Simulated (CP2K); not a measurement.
**CH3BrMg (SMILES [CH3][Mg][Br]): GFN1-xTB**

What is the vertical ionisation energy of CH3BrMg at GFN1-xTB? 

Program for the calculation: CP2K 2026.2.

2 further runs of the same task are left out: 2 set aside as unsound or not needed.

### Step 1. Starting point

The species is CH3BrMg (6 atoms), meant as a singlet with charge 0. SMILES: `[CH3][Mg][Br]`. The shape is that of a PBE0-D4/def2-TZVP optimisation.

Bond lengths: C1–Mg2 2.067 Å, Mg2–Br3 2.345 Å, C1–H4 1.094 Å, C1–H5 1.094 Å, C1–H6 1.094 Å. Angles: C1–Mg2–Br3 180.0°, Mg2–C1–H4 111.4°, Mg2–C1–H5 111.4°, Mg2–C1–H6 111.4°, H4–C1–H5 107.5°, H4–C1–H6 107.5°, H5–C1–H6 107.5°.

### Step 2. Energy and forces at GFN1-xTB

Contents of job.inp:

```
&GLOBAL
    PROJECT job
    RUN_TYPE ENERGY_FORCE
    PRINT_LEVEL MEDIUM
&END GLOBAL

&FORCE_EVAL
    METHOD QS
    &DFT
        CHARGE 0
        MULTIPLICITY 1
        &QS
            METHOD XTB
            EPS_DEFAULT 1.0E-10
            &XTB
                GFN_TYPE TBLITE
                &TBLITE
                    METHOD GFN1
                &END TBLITE
                CHECK_ATOMIC_CHARGES F
            &END XTB
        &END QS
        # cluster boundary conditions
        &POISSON
            PERIODIC NONE
            POISSON_SOLVER ANALYTIC
        &END POISSON
        &SCF
            SCF_GUESS ATOMIC
            EPS_SCF 1.0E-06
            MAX_SCF 150
            ADDED_MOS 8
            &DIAGONALIZATION
                ALGORITHM STANDARD
            &END DIAGONALIZATION
            &MIXING
                METHOD DIRECT_P_MIXING
                ALPHA 0.4
            &END MIXING
        &END SCF
        &PRINT
            &MOMENTS
                PERIODIC F
                REFERENCE COM
                MAX_MOMENT 1
            &END MOMENTS
            &MO ON
                ENERGIES T
                OCCUPATION_NUMBERS T
                NDIGITS 6
                &EACH
                    QS_SCF 0
                &END EACH
                ADD_LAST NUMERIC
            &END MO
            &HIRSHFELD OFF
            &END HIRSHFELD
        &END PRINT
    &END DFT
    &SUBSYS
        # box in angstrom
        &CELL
            ABC [angstrom] 11.9 11.3 11
            PERIODIC NONE
        &END CELL
        &COORD
            UNIT bohr
            C     -1.1056788     0.9202966    -0.8093697
            Mg     1.5214185    -1.2880373     1.0569238
            Br     4.5022725    -3.7930583     3.1743619
            H     -2.8030308    -0.1613826    -1.2789666
            H     -0.3403397     1.6720297    -2.5760747
            H     -1.6952733     2.5293984     0.3458199
        &END COORD
        &TOPOLOGY
            &CENTER_COORDINATES
            &END CENTER_COORDINATES
        &END TOPOLOGY
    &END SUBSYS
    &PRINT
        &FORCES ON
        &END FORCES
    &END PRINT
&END FORCE_EVAL
```

Launch:

```sh
$ OMP_NUM_THREADS=1 cp2k.psmp job.inp > job.out
```

Standard output:

```text
CP2K| version string:                                       CP2K version 2026.2
[...]
 GLOBAL| Method name                                                        CP2K
[...]
 GLOBAL| Run type                                                   ENERGY_FORCE
[...]
                             - Atoms:                                          6
[...]
                             - Spherical basis functions:                     23
[...]
 Number of electrons:                                                         16
[...]
  *** SCF run converged in    22 steps ***
[...]
  Fermi energy:                                                -0.29296494388890
[...]
 TB_DIPOLE| Moment [Debye]         -0.76330798       0.64129782      -0.54213335
 TB_DIPOLE| Derivative [a.u.]       0.00000000       0.00000000       0.00000000
[...]
 ENERGY| Total FORCE_EVAL ( QS ) energy [hartree]             -8.335665825131221
 FORCES| Atomic forces [hartree/bohr]
 FORCES|   Atom     x               y               z               |f|
 FORCES|      1 -2.96241010E-03  2.50386739E-03 -2.15879366E-03   4.43910076E-03
 FORCES|      2 -4.62877504E-03  3.89080217E-03 -3.28849781E-03   6.88317643E-03
 FORCES|      3  3.43148897E-03 -2.88404956E-03  2.43756842E-03   5.10241102E-03
 FORCES|      4  2.21760223E-03 -1.28978526E-04  1.06153288E-03   2.46196002E-03
 FORCES|      5  4.95574922E-04 -1.41052507E-03  1.99673555E-03   2.49441944E-03
 FORCES|      6  1.44651902E-03 -1.97111639E-03 -4.85453741E-05   2.44541894E-03
 FORCES| Sum     1.07552856E-16  5.89805982E-17  3.55143974E-17
 FORCES| Total atomic force                                       1.27701214E-16
[...]
```

It took 1.2 s on 1 thread of AMD EPYC 7R43 (Zen 3), shared host; peak memory 0.19 GiB.

### Step 3. The doublet cation, same level

Contents of qs.inp:

```
&GLOBAL
    PROJECT_NAME qs
    RUN_TYPE ENERGY_FORCE
    PRINT_LEVEL MEDIUM
&END GLOBAL

&FORCE_EVAL
    METHOD QUICKSTEP
    &DFT
        CHARGE 1
        MULTIPLICITY 2
        SPIN_POLARIZED T
        &QS
            METHOD XTB
            EPS_DEFAULT 1.0E-10
            &XTB
                GFN_TYPE TBLITE
                &TBLITE
                    METHOD GFN1
                &END TBLITE
                CHECK_ATOMIC_CHARGES F
            &END XTB
        &END QS
        &POISSON
            PERIODIC NONE
            POISSON_SOLVER ANALYTIC
        &END POISSON
        &SCF
            SCF_GUESS ATOMIC
            EPS_SCF 1.0E-06
            MAX_SCF 150
            ADDED_MOS 4
            &DIAGONALIZATION
                ALGORITHM STANDARD
            &END DIAGONALIZATION
            &MIXING
                METHOD DIRECT_P_MIXING
                ALPHA 0.4
            &END MIXING
            &SMEAR ON
                METHOD FERMI_DIRAC
                ELECTRONIC_TEMPERATURE [K] 300
            &END SMEAR
        &END SCF
        &PRINT
            &MOMENTS
                PERIODIC F
                REFERENCE COM
                MAX_MOMENT 1
            &END MOMENTS
            &MO ON
                ENERGIES T
                OCCUPATION_NUMBERS T
                NDIGITS 6
                &EACH
                    QS_SCF 0
                &END EACH
                ADD_LAST NUMERIC
            &END MO
            &HIRSHFELD OFF
            &END HIRSHFELD
        &END PRINT
    &END DFT
    &SUBSYS
        &CELL
            ABC 11.9 11.3 11
            PERIODIC NONE
        &END CELL
        &COORD
            UNIT bohr
            C     -1.1056788     0.9202966    -0.8093697
            Mg     1.5214185    -1.2880373     1.0569238
            Br     4.5022725    -3.7930583     3.1743619
            H     -2.8030308    -0.1613826    -1.2789666
            H     -0.3403397     1.6720297    -2.5760747
            H     -1.6952733     2.5293984     0.3458199
        &END COORD
        &TOPOLOGY
            &CENTER_COORDINATES
            &END CENTER_COORDINATES
        &END TOPOLOGY
    &END SUBSYS
    &PRINT
        &FORCES ON
        &END FORCES
    &END PRINT
&END FORCE_EVAL
```

Launch:

```sh
$ OMP_NUM_THREADS=1 cp2k.psmp qs.inp > qs.out
```

Standard output:

```text
CP2K| version string:                                       CP2K version 2026.2
[...]
 GLOBAL| Method name                                                        CP2K
[...]
 GLOBAL| Run type                                                   ENERGY_FORCE
[...]
                             - Atoms:                                          6
[...]
                             - Spherical basis functions:                     23
[...]
 Number of electrons:                                                          8
[...]
  *** SCF run converged in    27 steps ***
[...]
  Fermi energy:                                                -0.66891722614707
[...]
 TB_DIPOLE| Moment [Debye]         -6.40500735       5.38306204      -4.54994853
 TB_DIPOLE| Derivative [a.u.]       0.00000000       0.00000000       0.00000000
[...]
 ENERGY| Total FORCE_EVAL ( QS ) energy [hartree]             -7.806694273332188
 FORCES| Atomic forces [hartree/bohr]
 FORCES|   Atom     x               y               z               |f|
 FORCES|      1 -2.45590062E-02  2.06597648E-02 -1.75023716E-02   3.65554877E-02
 FORCES|      2  2.44115324E-03 -2.05191961E-03  1.73388546E-03   3.62987080E-03
 FORCES|      3  3.56754652E-04 -3.00023912E-04  2.53437932E-04   5.30583655E-04
 FORCES|      4  5.00604815E-03 -8.96253991E-03  4.94760966E-03   1.13958975E-02
 FORCES|      5  9.65456203E-03 -5.50113183E-03  2.52701015E-03   1.13955605E-02
 FORCES|      6  7.10048815E-03 -3.84414953E-03  8.04042838E-03   1.13948631E-02
 FORCES| Sum    -2.34187669E-17  3.46944695E-18  1.90819582E-17
 FORCES| Total atomic force                                       3.04071840E-17
[...]
```

Wall time 1.4 s (1 thread of AMD EPYC 7R43 (Zen 3), shared host); peak memory 0.19 GiB.

### Step 4. Outcome

At GFN1-xTB:

| quantity | value |
| --- | --- |
| singlet CH3BrMg: total energy | -8.33567 Eh |
| singlet CH3BrMg: dipole moment (from atomic charges alone) | 1.13 D |
| singlet CH3BrMg: HOMO energy | -10.83 eV |
| singlet CH3BrMg: LUMO energy | -7.08 eV |
| singlet CH3BrMg: HOMO–LUMO gap | 3.75 eV |
| singlet CH3BrMg: largest force on an atom | 0.354 eV/Å |
| doublet cation: total energy | -7.80669 Eh |
| doublet cation: HOMO energy (highest over α and β) | -18.47 eV |
| doublet cation: LUMO energy (lowest over α and β) | -17.95 eV |
| doublet cation: largest force on an atom | 1.880 eV/Å |
| vertical ionisation energy (to the doublet cation) | 14.394 eV |

The vertical ionisation energy comes to 14.39 eV (332 kcal/mol). The largest force (singlet CH3BrMg) is 0.35 eV/Å: the shape isn't a stationary point for this species at this level. xTB total energies overstate such differences by several eV unless an empirical shift is taken off; none is applied here. The dipole (singlet CH3BrMg) comes from point charges on the atoms alone, without atomic dipoles, so it is partial.
